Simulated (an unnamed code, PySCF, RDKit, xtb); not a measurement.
# CH3BOSn: a search for the lowest isomer, part 2 of 2

Task: start from the formula CH3BOSn, draw up candidate structures, narrow them down in stages, and characterise the one that lies lowest at 298.15 K.

xtb, the unnamed code and PySCF; isolated molecules.

## (9) Zero-point energy and free-energy terms

At 298.15 K and 1 atm, ideal gas, rigid rotor and harmonic oscillator:

```
label                SMILES     spin  point group  lowest mode (cm⁻¹)  zero-point (kcal/mol)  G − E (kcal/mol)
 c663  [BH]1[CH2][Sn][O]1 ‡  singlet           C1                 234                   25.9               7.4
c557a    [O][B][CH2][SnH] ‡  singlet           C1                  53                   24.1               4.3
c957a     [CH3][Sn][B][O] ‡  singlet           Cs                  96                   25.8               6.1
```

Chiral structures get −RT ln 2 for their mirror image.

‡ marks the bonded skeleton alone, with all bonds drawn single: no Lewis structure was assigned that passes a check against the bond lengths.

## (10) The final energy

Each finalist gets a single point at CCSD(T)/def2-TZVP.

c663, CCSD(T)/def2-TZVP:

input.yaml reads:

```yaml
crystal:
  periodic: [false, false, false]
  atoms:
    - {symbol: C, position_ang: [-0.094432, -0.564581, -0.900243]}
    - {symbol: B, position_ang: [0.635322, 0.821453, -0.693684]}
    - {symbol: O, position_ang: [0.910014, 1.042362, 0.630840]}
    - {symbol: Sn, position_ang: [0.987071, -1.010948, 0.999230]}
    - {symbol: H, position_ang: [1.061688, 1.572925, -1.552951]}
    - {symbol: H, position_ang: [-1.132087, -0.484123, -0.521867]}
    - {symbol: H, position_ang: [-0.082765, -1.143537, -1.834124]}
basis:
  gaussian: {orbitals: def2-TZVP}
magnetization: {spin_polarized: false, initial_magnetization: 0}
correlation: {method: ccsd_t, frozen_orbitals: {O: 1, C: 1, H: 0, Sn: 4, B: 1}}
```

Started as:

```sh
$ dft run input.yaml --threads 2 --pin off --max-ram 4350MiB --events-out events.jsonl --progress --plain --runs-dir runs
```

Standard output (excerpt; [...] marks lines left out):

```text
Warning: RAYON_NUM_THREADS=2 ignored (pool sized by the plan → 2); use --threads N
Functional definition: HF
  name "HF"
[...]
1228 factors; integrals over basis functions are off by at most 1.3e-3 eV
[...]
mean field -9594.93899386 eV, -352.6075043410 hartree, gradient 1.8e-6 eV, S^2 0.000000; 2 other end points of the search recorded, 0 dependent functions left out
7 core orbitals not correlated: weight in the atoms' cores, before any rotation towards them, 1.000 or more for the frozen orbitals, at most 0.000 for the correlated occupied ones
reference -9594.93899386 eV, -352.6075043410 hartree; 15, 15 occupied and 139, 139 virtual orbitals, 1228 factors
second order -21.90615208 eV of doubles, -0.00000000 eV of singles
cycle   1  -21.34890289 eV  change    5.6e-1 eV  update   1.3e-1
[...]
cycle  13  -22.08203080 eV  change    1.8e-5 eV  update   1.7e-5
perturbative correction -0.91086352 eV, -0.0334736169 hartree
Total energy: -9617.93188818 eV, -353.4524776222 hartree
```

Run time: 61 s. Hardware: 2 threads of Arm Neoverse V1, shared host; peak memory 1.5 GiB.

## (11) c557a at CCSD(T)/def2-TZVP

input.yaml reads:

```yaml
crystal:
  periodic: [false, false, false]
  atoms:
    - {symbol: C, position_ang: [0.897775, 0.201929, -0.182558]}
    - {symbol: B, position_ang: [2.379897, -0.095504, -0.132492]}
    - {symbol: O, position_ang: [3.545378, -0.408190, 0.018966]}
    - {symbol: Sn, position_ang: [0.143533, -0.642122, 1.766143]}
    - {symbol: H, position_ang: [0.716300, 1.288546, -0.203832]}
    - {symbol: H, position_ang: [0.409841, -0.293216, -1.035371]}
    - {symbol: H, position_ang: [0.840960, 0.744768, 2.640415]}
basis:
  gaussian:
    orbitals: def2-TZVP
correlation:
  method: ccsd_t
  frozen_orbitals: {O: 1, C: 1, H: 0, Sn: 4, B: 1}
```

Started as:

```sh
$ dft run input.yaml --threads 2 --pin off --max-ram 4350MiB --events-out events.jsonl --progress --plain --runs-dir runs
```

Standard output (excerpt; [...] marks lines left out):

```text
Warning: RAYON_NUM_THREADS=2 ignored (pool sized by the plan → 2); use --threads N
[... 2 set-up lines as earlier in the session ...]
[...]
1229 factors; integrals over basis functions are off by at most 1.2e-3 eV
[...]
mean field -9594.88946658 eV, -352.6056842470 hartree, gradient 2.7e-6 eV, S^2 0.000000; 1 other end points of the search recorded, 0 dependent functions left out; unrestricted orbitals would lower it
7 core orbitals not correlated: weight in the atoms' cores, before any rotation towards them, 1.000 or more for the frozen orbitals, at most 0.000 for the correlated occupied ones
reference -9594.88946658 eV, -352.6056842470 hartree; 15, 15 occupied and 139, 139 virtual orbitals, 1229 factors
second order -21.59724931 eV of doubles, -0.00000000 eV of singles
cycle   1  -21.13742250 eV  change    4.6e-1 eV  update   1.3e-1
[...]
cycle  13  -21.86200704 eV  change    1.2e-7 eV  update   7.8e-6
perturbative correction -0.86461928 eV, -0.0317741726 hartree
Total energy: -9617.61609290 eV, -353.4408723596 hartree
```

Run time: 61 s. Hardware: 2 threads of Arm Neoverse V1, shared host; peak memory 1.5 GiB.

For c557a, c957a the log finds that unrestricted Hartree-Fock orbitals lie lower, a sign to watch the closed-shell reference there.

## (12) Free energies and the winner

Energies in kcal/mol from c663; G adds the thermal terms to the CCSD(T)/def2-TZVP energy. The columns left of the relaxed level are at the tight-binding geometries.

```
label                SMILES     spin  GFN2-xTB  HF/STO-3G  r2SCAN-D4/def2-SVP  r2SCAN-D4/def2-SVP, relaxed  HF/def2-TZVP  MP2/def2-TZVP  CCSD(T)/def2-TZVP    G  share at equilibrium     T1
 c663  [BH]1[CH2][Sn][O]1 ‡  singlet       0.0        0.0                 0.0                          0.0           0.0            0.0                0.0  0.0                99.9 %  0.019
c557a    [O][B][CH2][SnH] ‡  singlet     -13.4       12.9                 3.3                          4.5           1.1            8.3                7.3  4.1                 0.1 %  0.017
c957a     [CH3][Sn][B][O] ‡  singlet      -0.8        5.6                 8.2                          9.8           5.0            9.7                8.3  7.0               < 0.1 %  0.017
```

‡ marks the bonded skeleton alone, with all bonds drawn single: no Lewis structure was assigned that passes a check against the bond lengths.

Lowest found: c663, `[BH]1[CH2][Sn][O]1` ‡, a singlet of point group C1. Bond lengths: C1–B2 1.580 Å, B2–O3 1.371 Å, C1–Sn4 2.231 Å, O3–Sn4 2.088 Å, B2–H5 1.219 Å, C1–H6 1.107 Å, C1–H7 1.099 Å. Some angles: C1–B2–O3 111.1°, B2–C1–Sn4 80.8°, B2–O3–Sn4 91.1°, C1–Sn4–O3 68.6°, C1–B2–H5 127.6°, O3–B2–H5 120.8°, B2–C1–H6 108.9°, B2–C1–H7 124.6°, Sn4–C1–H6 100.2°, Sn4–C1–H7 127.8°.

```xyz
7

C    -0.0944   -0.5646   -0.9002
B     0.6353    0.8215   -0.6937
O     0.9100    1.0424    0.6308
Sn    0.9871   -1.0109    0.9992
H     1.0617    1.5729   -1.5530
H    -1.1321   -0.4841   -0.5219
H    -0.0828   -1.1435   -1.8341
```

‡ marks the bonded skeleton alone, with all bonds drawn single: no Lewis structure was assigned that passes a check against the bond lengths.

## (13) Density, orbitals and dipole (PBE0/def2-TZVPD)

input.yaml reads:

```yaml
crystal:
  periodic: [false, false, false]
  atoms:
    - {symbol: C, position_ang: [-0.094432, -0.564581, -0.900243]}
    - {symbol: B, position_ang: [0.635322, 0.821453, -0.693684]}
    - {symbol: O, position_ang: [0.910014, 1.042362, 0.630840]}
    - {symbol: Sn, position_ang: [0.987071, -1.010948, 0.999230]}
    - {symbol: H, position_ang: [1.061688, 1.572925, -1.552951]}
    - {symbol: H, position_ang: [-1.132087, -0.484123, -0.521867]}
    - {symbol: H, position_ang: [-0.082765, -1.143537, -1.834124]}
basis:
  gaussian: {orbitals: def2-TZVPD}
output: {forces: true, orbitals: {seedname: orbitals}}
hamiltonian: {xc: pbe0}
```

Started as:

```sh
$ dft run input.yaml --threads 2 --pin off --max-ram 4350MiB --events-out events.jsonl --progress --plain --runs-dir runs
```

Standard output (excerpt; [...] marks lines left out):

```text
Warning: RAYON_NUM_THREADS=2 ignored (pool sized by the plan → 2); use --threads N
Functional definition: PBE0
  name "PBE0"
[...]
1164 factors; their error is unknown
[...]
mean field -9639.01913936 eV, -354.2274198096 hartree, gradient 4.4e-5 eV, S^2 0.000000; 0 other end points of the search recorded, 0 dependent functions left out
[...]
reference -9639.01917801 eV, -354.2274212300 hartree; 22, 22 occupied and 175, 175 virtual orbitals, 1164 factors
Total energy: -9639.01917801 eV, -354.2274212300 hartree
Atom 0 at    -0.094432    -0.564581    -0.900243 Å, force    -0.083701    -0.052584     0.056096 eV/Å
Atom 1 at     0.635322     0.821453    -0.693684 Å, force     0.090357     0.037218    -0.029511 eV/Å
Atom 2 at     0.910014     1.042362     0.630840 Å, force     0.023258    -0.551022    -0.072489 eV/Å
Atom 3 at     0.987071    -1.010948     0.999230 Å, force    -0.204991     0.597369    -0.365236 eV/Å
Atom 4 at     1.061688     1.572925    -1.552951 Å, force    -0.126258    -0.167843     0.182986 eV/Å
Atom 5 at    -1.132087    -0.484123    -0.521867 Å, force     0.271672    -0.058729    -0.092959 eV/Å
Atom 6 at    -0.082765    -1.143537    -1.834124 Å, force     0.029662     0.195590     0.321113 eV/Å
Dipole moment:    -0.047330    -0.671445     0.194753 e Å
```

It took 6 s on 2 threads of Arm Neoverse V1, shared host.

## (14) Frequencies after a tight-binding relaxation (GFN2-xTB)

start.xyz reads:

```xyz
7
c663
C     -0.094432    -0.564581    -0.900243
B      0.635322     0.821453    -0.693684
O      0.910014     1.042362     0.630840
Sn     0.987071    -1.010948     0.999230
H      1.061688     1.572925    -1.552951
H     -1.132087    -0.484123    -0.521867
H     -0.082765    -1.143537    -1.834124
```

Started as:

```sh
$ xtb start.xyz --gfn 2 --ohess tight
```

Standard output (excerpt; [...] marks lines left out):

```text
* xtb version 6.7.1
[...]
          :  # basis functions                  25          :
[...]
          :  # electrons                        20          :
[...]
          :  Hamiltonian                  GFN2-xTB          :
[...]
          :  net charge                          0          :
          :  unpaired electrons                  0          :
[...]
   *** convergence criteria satisfied after 16 iterations ***
[...]
   *** GEOMETRY OPTIMIZATION CONVERGED AFTER 12 ITERATIONS ***
[...]
   *** convergence criteria satisfied after 3 iterations ***
[...]
         ::                     SUMMARY                     ::
         :::::::::::::::::::::::::::::::::::::::::::::::::::::
         :: total energy             -11.097684306860 Eh    ::
         :: gradient norm              0.000087604006 Eh/a0 ::
         :: HOMO-LUMO gap              2.124025224141 eV    ::
         ::.................................................::
         :: SCC energy               -11.168137897854 Eh    ::
         :: -> isotropic ES            0.052504302771 Eh    ::
         :: -> anisotropic ES          0.006237285926 Eh    ::
         :: -> anisotropic XC         -0.000973412818 Eh    ::
         :: -> dispersion             -0.003997423815 Eh    ::
         :: repulsion energy           0.070453590994 Eh    ::
         :: add. restraining           0.000000000000 Eh    ::
         :: total charge               0.000000000000 e     ::
         :::::::::::::::::::::::::::::::::::::::::::::::::::::
[...]
        10        2.0000           -0.3523072              -9.5868 (HOMO)
        11                         -0.2742508              -7.4627 (LUMO)
[...]
     #   Z          covCN         q      C6AA      α(0)
     1   6          3.597    -0.243    26.127     7.398
     2   5          3.210     0.335    16.396     6.753
     3   8          1.527    -0.454    22.021     6.330
     4  50          2.186     0.366   431.711    43.977
     5   1          0.937    -0.107     5.812     3.769
     6   1          0.924     0.058     2.217     2.329
     7   1          0.924     0.045     2.385     2.415
[...]
          | TOTAL ENERGY              -11.097684306861 Eh   |
          | TOTAL ENTHALPY            -11.052510488583 Eh   |
          | TOTAL FREE ENERGY         -11.087948973321 Eh   |
          | GRADIENT NORM               0.000087576468 Eh/α |
[...]
```

## (15) Electronic excitations (TD-CAM-B3LYP/def2-SVPD)

An in-house driver calls PySCF's response routines at TD-CAM-B3LYP/def2-SVPD; it has no typed input.

Standard output:

```text
coarse grid: 30984 points
cycle   1  E = -351.8229940936  dE = -2.059e+01  |g| = 2.748e+00  |ddm| = 1.108e+01
cycle   2  E = -325.8459312356  dE =  2.598e+01  |g| = 9.911e+00  |ddm| = 2.451e+01
cycle   3  E = -353.8842909617  dE = -2.804e+01  |g| = 9.389e-01  |ddm| = 2.258e+01
cycle   4  E = -354.0426370987  dE = -1.583e-01  |g| = 6.742e-01  |ddm| = 1.438e+00
cycle   5  E = -354.1339682736  dE = -9.133e-02  |g| = 1.990e-01  |ddm| = 8.178e-01
cycle   6  E = -354.1406035773  dE = -6.635e-03  |g| = 7.947e-02  |ddm| = 2.774e-01
cycle   7  E = -354.1423582477  dE = -1.755e-03  |g| = 1.710e-02  |ddm| = 1.121e-01
cycle   8  E = -354.1424589108  dE = -1.007e-04  |g| = 4.212e-03  |ddm| = 2.803e-02
cycle   9  E = -354.1424748006  dE = -1.589e-05  |g| = 1.528e-03  |ddm| = 1.191e-02
cycle  10  E = -354.1424786452  dE = -3.845e-06  |g| = 6.425e-04  |ddm| = 6.827e-03
final grid: 63784 points
cycle  11  E = -354.1424582350  dE = -5.234e-07  |g| = 5.267e-04  |ddm| = 2.966e-03
cycle  12  E = -354.1424583291  dE = -9.414e-08  |g| = 7.507e-04  |ddm| = 1.686e-03
cycle  13  E = -354.1424584537  dE = -1.246e-07  |g| = 1.349e-04  |ddm| = 7.871e-04
cycle  14  E = -354.1424584807  dE = -2.700e-08  |g| = 9.650e-05  |ddm| = 4.579e-04
cycle  15  E = -354.1424584959  dE = -1.516e-08  |g| = 3.579e-05  |ddm| = 5.321e-04
cycle  16  E = -354.1424584966  dE = -7.352e-10  |g| = 3.887e-06  |ddm| = 1.109e-04
converged SCF energy = -354.1424584966

Static polarisability (au): isotropic 68.219, principal 52.698 63.512 88.448

Singlet excitations
state   eV       nm        f      main configurations
  1   2.5305    490.0   0.00936   H->L 0.98
  2   3.9836    311.2   0.00407   H-1->L 0.95
  3   4.5039    275.3   0.04381   H->L+1 0.95
  4   5.3754    230.7   0.01779   H->L+2 0.45, H->L+4 0.24, H-2->L 0.22
  5   5.4859    226.0   0.02436   H-2->L 0.63, H-1->L+1 0.17, H->L+2 0.11
  6   5.8670    211.3   0.01312   H-1->L+1 0.59, H->L+3 0.24
  7   6.2642    197.9   0.06986   H->L+3 0.45, H->L+4 0.16, H-1->L+1 0.11
  8   6.2734    197.6   0.29429   H->L+2 0.25, H-3->L 0.21, H->L+3 0.18

Triplet excitations (Tamm-Dancoff, eV): 1.9233 3.6896 3.6975
```

The roots found:

```
excited state  energy (eV)  strength
            1        2.530    0.0094
            2        3.984    0.0041
            3        4.504    0.0438
            4        5.375    0.0178
            5        5.486    0.0244
            6        5.867    0.0131
            7        6.264    0.0699
            8        6.273    0.2943
```

## (16) The cation at the same geometry (PBE0/def2-TZVPD)

input.yaml, as its differences from that of step 13:

```diff
@@ -11,4 +11,9 @@
 basis:
-  gaussian: {orbitals: def2-TZVPD}
-output: {forces: true, orbitals: {seedname: orbitals}}
-hamiltonian: {xc: pbe0}
+  gaussian:
+    orbitals: def2-TZVPD
+total_charge: 1
+magnetization:
+  spin_polarized: true
+  initial_magnetization: 1
+hamiltonian:
+  xc: pbe0
```

Started as:

```sh
$ dft run input.yaml --threads 2 --pin off --max-ram 4350MiB --events-out events.jsonl --progress --plain --runs-dir runs
```

Standard output:

```text
Warning: RAYON_NUM_THREADS=2 ignored (pool sized by the plan → 2); use --threads N
[... 2 set-up lines as earlier in the session ...]
  parameter a = 0.25
  parameter kappa = 0.804
  parameter beta = 0.06672455060314922
  exchange = (1 - a)*pbe_x(kappa = kappa, mu = beta*pi^2/3) + a*exact_x
  correlation = pbe_c(beta = beta)
1164 factors; their error is unknown
mean field evaluation 1: about -9602.7151 eV, gradient 7.9e1 eV
mean field evaluation 2: about -9356.0677 eV, gradient 1.8e2 eV
mean field evaluation 4: about -9624.4005 eV, gradient 3.8e1 eV
mean field evaluation 8: about -9630.5196 eV, gradient 4.3e-1 eV
mean field evaluation 16: about -9630.5959 eV, gradient 3.6e-3 eV
mean field -9630.59589001 eV, -353.9178711057 hartree, gradient 4.0e-5 eV, S^2 0.761465; 2 other end points of the search recorded, 0 dependent functions left out
reference -9630.59592725 eV, -353.9178724739 hartree; 22, 21 occupied and 175, 176 virtual orbitals, 1164 factors
Total energy: -9630.59592725 eV, -353.9178724739 hartree
```

It took 11 s on 2 threads of Arm Neoverse V1, shared host; peak memory 0.55 GiB.

Difference from the parent: 8.42 eV.

## (17) The anion at the same geometry (PBE0/def2-TZVPD)

input.yaml, as its differences from that of step 16:

```diff
@@ -11,9 +11,6 @@
 basis:
-  gaussian:
-    orbitals: def2-TZVPD
-total_charge: 1
-magnetization:
-  spin_polarized: true
-  initial_magnetization: 1
-hamiltonian:
-  xc: pbe0
+  gaussian: {orbitals: def2-TZVPD}
+magnetization: {spin_polarized: true, initial_magnetization: 1}
+hamiltonian: {xc: {name: PBE0}}
+scf: {lower_state_search: off}
+total_charge: -1
```

Started as:

```sh
$ dft run input.yaml --threads 2 --pin off --max-ram 4350MiB --events-out events.jsonl --progress --plain --runs-dir runs
```

Standard output (excerpt; [...] marks lines left out):

```text
Warning: RAYON_NUM_THREADS=2 ignored (pool sized by the plan → 2); use --threads N
[... 2 set-up lines as earlier in the session ...]
[...]
1164 factors; their error is unknown
[...]
mean field -9640.03524289 eV, -354.2647609257 hartree, gradient 7.8e-6 eV, S^2 0.755315; 0 other end points of the search recorded, 0 dependent functions left out
reference -9640.03528478 eV, -354.2647624651 hartree; 23, 22 occupied and 174, 175 virtual orbitals, 1164 factors
Total energy: -9640.03528478 eV, -354.2647624651 hartree
Checks for a lower state left out: stability, starts, cluster_reference, orbital_swaps, neighbouring_geometries, increment
```

It took 5.4 s on 2 threads of Arm Neoverse V1, shared host.

Parent less the species with the added electron: 1.02 eV.

## (18) The triplet at the same geometry (PBE0/def2-TZVPD)

input.yaml, as its differences from that of step 17:

```diff
@@ -12,5 +12,3 @@
   gaussian: {orbitals: def2-TZVPD}
-magnetization: {spin_polarized: true, initial_magnetization: 1}
+magnetization: {spin_polarized: true, initial_magnetization: 2}
 hamiltonian: {xc: {name: PBE0}}
-scf: {lower_state_search: off}
-total_charge: -1
```

Started as:

```sh
$ dft run input.yaml --threads 2 --pin off --max-ram 4350MiB --events-out events.jsonl --progress --plain --runs-dir runs
```

Standard output (excerpt; [...] marks lines left out):

```text
Warning: RAYON_NUM_THREADS=2 ignored (pool sized by the plan → 2); use --threads N
[... 7 set-up lines as earlier in the session ...]
1164 factors; their error is unknown
mean field evaluation 1: about -9616.1165 eV, gradient 6.0e1 eV
mean field evaluation 2: about -9378.4366 eV, gradient 1.9e2 eV
mean field evaluation 4: about -9628.0339 eV, gradient 4.7e1 eV
mean field evaluation 8: about -9637.0459 eV, gradient 4.3e-1 eV
mean field evaluation 16: about -9637.1214 eV, gradient 3.0e-3 eV
mean field -9637.12137037 eV, -354.1576780857 hartree, gradient 8.4e-5 eV, S^2 2.011248; 0 other end points of the search recorded, 0 dependent functions left out
reference -9637.12141054 eV, -354.1576795617 hartree; 23, 21 occupied and 174, 176 virtual orbitals, 1164 factors
Total energy: -9637.12141054 eV, -354.1576795617 hartree
```

Wall time 8.4 s (2 threads of Arm Neoverse V1, shared host); peak memory 0.54 GiB.

It lies 1.90 eV above the singlet.

## (19) Stability of the closed-shell solution (PBE0/def2-SVP)

mol.xyz reads:

```xyz
7
CH3BOSn
C     -0.094432    -0.564581    -0.900243
B      0.635322     0.821453    -0.693684
O      0.910014     1.042362     0.630840
Sn     0.987071    -1.010948     0.999230
H      1.061688     1.572925    -1.552951
H     -1.132087    -0.484123    -0.521867
H     -0.082765    -1.143537    -1.834124
```

run.py reads:

```python
# [CH2]1[B@H-]2[O+]=[Sn]12
from pyscf import gto, dft

system = gto.M(
    atom='mol.xyz',
    basis='def2-svp',
    verbose=3,
    charge=0,
    max_memory=3100,
    spin=0,
    ecp={'Sn': 'def2-svp'},
)

mf = dft.RKS(system, xc='pbe0')
mf = mf.density_fit(auxbasis='def2-universal-jkfit')
mf.grids.level = 3
mf.max_cycle = 100
mf.kernel()
if not mf.converged:
    mf = mf.newton().run(mf.mo_coeff, mf.mo_occ)

etot = mf.e_tot
print('Final energy', etot)
mo_i, mo_e, stable_i, stable_e = mf.stability(internal=True, external=True, return_status=True)
print('stable: internal', stable_i, 'external', stable_e)
```

Started as:

```sh
$ OMP_NUM_THREADS=2 python run.py
```

Standard output:

```text
converged SCF energy = -354.057329208428
Final energy -354.05732920842775
<class 'pyscf.df.df_jk.DFRKS'> wavefunction is stable in the internal stability analysis
<class 'pyscf.df.df_jk.DFRKS'> wavefunction is stable in the real -> complex stability analysis
<class 'pyscf.df.df_jk.DFRKS'> wavefunction is stable in the RHF/RKS -> UHF/UKS stability analysis
stable: internal True external True
```

## (20) Results

The summary covers parts 1 to 2.

| quantity | value |
| --- | --- |
| lowest structure found | [BH]1[CH2][Sn][O]1 ‡, singlet, C1 |
| next finalist | [O][B][CH2][SnH] ‡, singlet, 4.1 kcal/mol higher in G |
| share at equilibrium, among the finalists | 99.9 % |
| funnel | 67 starts, 55 minima at GFN2-xTB, 13 screening runs, 3 rescued, 3 relaxed, 3 ranked |
| harmonic wavenumbers, lowest and highest (r2SCAN-D4/def2-SVP) | 234 and 3156 cm⁻¹ |
| rotational constants, same geometry | 0.3245, 0.1245, 0.09366 cm⁻¹ |
| dipole moment (PBE0/def2-TZVPD) | 3.37 D |
| HOMO energy (PBE0/def2-TZVPD) | -6.47 eV |
| LUMO energy (PBE0/def2-TZVPD) | -2.72 eV |
| HOMO–LUMO gap (PBE0/def2-TZVPD) | 3.75 eV |
| lowest excitation (TD-CAM-B3LYP/def2-SVPD) | 2.53 eV (f = 0.009) |
| strongest of the states computed, same level | 6.27 eV (f = 0.294) |
| lowest triplet excitation, same level, Tamm-Dancoff | 1.92 eV |
| vertical ionisation energy | 8.42 eV |
| vertical electron affinity | 1.02 eV |
| vertical triplet less singlet | +1.90 eV |

The lowest structure found is `[BH]1[CH2][Sn][O]1` ‡. It came from a random start; the drawn patterns missed it. Among the finalists first place is clear (4.1 kcal/mol); structures outside the list aren't covered. HF/STO-3G, r2SCAN-D4/def2-SVP, r2SCAN-D4/def2-SVP, relaxed, HF/def2-TZVP and MP2/def2-TZVP already put its bonding pattern lowest among the structures in one piece; GFN2-xTB favours the singlet [O][B][CH2][SnH] ‡. Spin-orbit coupling, which matters for elements this heavy, is left out. The search is not exhaustive (a finite list of starts, one conformer a finalist), so a lower isomer can't be ruled out. Patterns outside the rules of the enumeration were met only by chance. The lowest isomer need not be the one that is made and kept in a bottle, which depends on barriers.

‡ marks the bonded skeleton alone, with all bonds drawn single: no Lewis structure was assigned that passes a check against the bond lengths.
